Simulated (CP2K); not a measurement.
# BHClOF (SMILES OB(F)Cl): PM3

What is the energy change on altering one bond length of BHClOF at PM3? 

The calculation is run with CP2K 2026.2.

2 further runs of the same task are left out: 2 set aside as unsound or not needed.

### Step 1. The molecule

BHClOF: 5 atoms, total charge 0, spin state singlet. SMILES: `OB(F)Cl`. The coordinates come from a GFN2-xTB relaxation. This is one conformer, not always the lowest.

Bond lengths: O1–B2 1.323 Å, B2–F3 1.321 Å, B2–Cl4 1.738 Å, O1–H5 0.957 Å. Angles: O1–B2–F3 117.9°, O1–B2–Cl4 124.4°, F3–B2–Cl4 117.7°, B2–O1–H5 119.7°.

### Step 2. The energy at PM3

The input, molecule.xyz:

```xyz
5

O      0.519210     0.851240     0.304790
B      0.036200    -0.362090     0.090820
F      0.592560    -1.371910     0.736540
Cl    -1.281700    -0.719180    -0.984730
H      0.133730     1.601930    -0.147420
```

The input, mol.inp:

```
&global
 project mol
 run_type ENERGY
 print_level MEDIUM
&end global
&force_eval
 method Quickstep
 &dft
  &qs
   method PM3
   eps_default 1.0E-10
   &se
    &coulomb
     cutoff [angstrom] 50
     rc_range [angstrom] 0
    &end coulomb
    &exchange
     cutoff [angstrom] 50
     rc_range [angstrom] 0
    &end exchange
   &end se
  &end qs
  &poisson
   periodic NONE
   poisson_solver ANALYTIC
  &end poisson
  &scf
   scf_guess ATOMIC
   eps_scf 1.0E-06
   max_scf 100
   &diagonalization
    algorithm STANDARD
   &end diagonalization
   &mixing
    method DIRECT_P_MIXING
    alpha 0.4
   &end mixing
  &end scf
  &print
   &moments
    periodic F
    reference COM
    max_moment 1
   &end moments
   &mo ON
    energies T
    occupation_numbers T
    ndigits 6
    &each
     qs_scf 0
    &end each
    add_last NUMERIC
   &end mo
   &hirshfeld OFF
   &end hirshfeld
  &end print
 &end dft
 &subsys
  &cell
   abc 11.9 13 11.7
   periodic NONE
  &end cell
  &topology
   coord_file_name molecule.xyz
   coord_file_format XYZ
   &center_coordinates
   &end center_coordinates
  &end topology
 &end subsys
&end force_eval
```

The run is started by

```sh
$ OMP_NUM_THREADS=1 cp2k.psmp -i mol.inp > mol.out 2>&1
```

What it wrote:

```text
CP2K| version string:                                       CP2K version 2026.2
[...]
 GLOBAL| Method name                                                        CP2K
[...]
 GLOBAL| Run type                                                         ENERGY
[...]
                             - Atoms:                                          5
[...]
                             - Spherical basis functions:                     17
[...]
 Number of electrons:                                                         24
[...]
     1 P_Mix/Diag. 0.40E+00    0.0     0.57913147       -37.7843086775 -3.78E+01
[...]
    17 DIIS/Diag.  0.74E-07    0.0     0.00000020       -41.4832878156 -9.51E-12
  *** SCF run converged in    17 steps ***
  Core-core repulsion energy [eV]:                           1300.84506477357581
  Core Hamiltonian energy [eV]:                             -1865.56885582401742
  Two-electron integral energy [eV]:                        -1128.18775466376951
  Electronic energy [eV]:                                   -2429.66273315590252
  Total energy [eV]:                                        -1128.81766838232625
  Atomic reference energy [eV]:                              1120.04033798537421
  Heat of formation [kcal/mol]:                              -202.41006349220564
[...]
 SE_DIPOLE| Moment [Debye]         -0.42392233      -2.13524803      -0.02029362
 SE_DIPOLE| Derivative [a.u.]       0.00000000       0.00000000       0.00000000
 ENERGY| Total FORCE_EVAL ( QS ) energy [hartree]            -41.483287815601102
[...]
```

Run time: 0.2 s. Hardware: 1 thread of Arm Neoverse V2, shared host.

### Step 3. The distorted shape at the same level

The input, molecule.xyz:

```xyz
5

O      0.596312     0.701091     0.395239
B      0.113302    -0.512239     0.181269
F      0.669662    -1.522059     0.826989
Cl    -1.204598    -0.869329    -0.894281
H      0.133730     1.601930    -0.147420
```

The input, qs.inp:

```
&GLOBAL
 PROJECT_NAME qs
 RUN_TYPE ENERGY
 PRINT_LEVEL MEDIUM
&END GLOBAL
&FORCE_EVAL
 METHOD QS
 &DFT
  CHARGE 0
  MULTIPLICITY 1
  &QS
   METHOD PM3
   EPS_DEFAULT 1.0E-10
   &SE
    &COULOMB
     CUTOFF [angstrom] 50
     RC_RANGE [angstrom] 0
    &END COULOMB
    &EXCHANGE
     CUTOFF [angstrom] 50
     RC_RANGE [angstrom] 0
    &END EXCHANGE
   &END SE
  &END QS
  &POISSON
   PERIODIC NONE
   POISSON_SOLVER ANALYTIC
  &END POISSON
  &SCF
   SCF_GUESS ATOMIC
   EPS_SCF 1.0E-06
   MAX_SCF 100
   &DIAGONALIZATION
    ALGORITHM STANDARD
   &END DIAGONALIZATION
   &MIXING
    METHOD DIRECT_P_MIXING
    ALPHA 0.4
   &END MIXING
  &END SCF
  &PRINT
   &MOMENTS
    PERIODIC F
    REFERENCE COM
    MAX_MOMENT 1
   &END MOMENTS
   &MO ON
    ENERGIES T
    OCCUPATION_NUMBERS T
    NDIGITS 6
    &EACH
     QS_SCF 0
    &END EACH
    ADD_LAST NUMERIC
   &END MO
   &HIRSHFELD OFF
   &END HIRSHFELD
  &END PRINT
 &END DFT
 &SUBSYS
  &CELL
   ABC [angstrom] 11.9 13.1 11.7
   PERIODIC NONE
  &END CELL
  &TOPOLOGY
   COORD_FILE_NAME molecule.xyz
   COORD_FILE_FORMAT XYZ
   &CENTER_COORDINATES
   &END CENTER_COORDINATES
  &END TOPOLOGY
 &END SUBSYS
&END FORCE_EVAL
```

The run is started by

```sh
$ OMP_NUM_THREADS=1 cp2k.psmp -i qs.inp > qs.out 2>&1
```

What it wrote:

```text
CP2K| version string:                                       CP2K version 2026.2
[...]
 GLOBAL| Method name                                                        CP2K
[...]
 GLOBAL| Run type                                                         ENERGY
[...]
                             - Atoms:                                          5
[...]
                             - Spherical basis functions:                     17
[...]
 Number of electrons:                                                         24
[...]
     1 P_Mix/Diag. 0.40E+00    0.0     0.56212488       -37.8685118334 -3.79E+01
[...]
    17 DIIS/Diag.  0.40E-07    0.0     0.00000014       -41.4549689103 -3.43E-12
  *** SCF run converged in    17 steps ***
  Core-core repulsion energy [eV]:                           1289.30951247184430
  Core Hamiltonian energy [eV]:                             -1863.68119530767467
  Two-electron integral energy [eV]:                        -1107.35077788725880
  Electronic energy [eV]:                                   -2417.35658425130441
  Total energy [eV]:                                        -1128.04707177945966
  Atomic reference energy [eV]:                              1120.04033798537421
  Heat of formation [kcal/mol]:                              -184.63968226475711
[...]
 SE_DIPOLE| Moment [Debye]         -0.37366680      -2.36427938       0.05997853
 SE_DIPOLE| Derivative [a.u.]       0.00000000       0.00000000       0.00000000
 ENERGY| Total FORCE_EVAL ( QS ) energy [hartree]            -41.454968910288208
[...]
```

Wall time 0.22 s (1 thread of Arm Neoverse V2, shared host).

### Step 4. Outcome

Level: PM3.

| quantity | value |
| --- | --- |
| first shape: total energy | -41.48329 Eh |
| first shape: dipole moment | 2.18 D |
| first shape: HOMO energy | -11.42 eV |
| first shape: heat of formation | -202.4 kcal/mol |
| distorted shape: total energy | -41.45497 Eh |
| distorted shape: dipole moment | 2.39 D |
| distorted shape: HOMO energy | -11.38 eV |
| distorted shape: heat of formation | -184.6 kcal/mol |
| energy change with the O1–H5 bond stretched from 0.957 to 1.149 Å | 0.771 eV |

What this shows: With the O1–H5 bond stretched from 0.957 to 1.149 Å the energy rises by 0.77 eV (17.8 kcal/mol). The first shape isn't relaxed at this level, so the change isn't measured from a minimum.
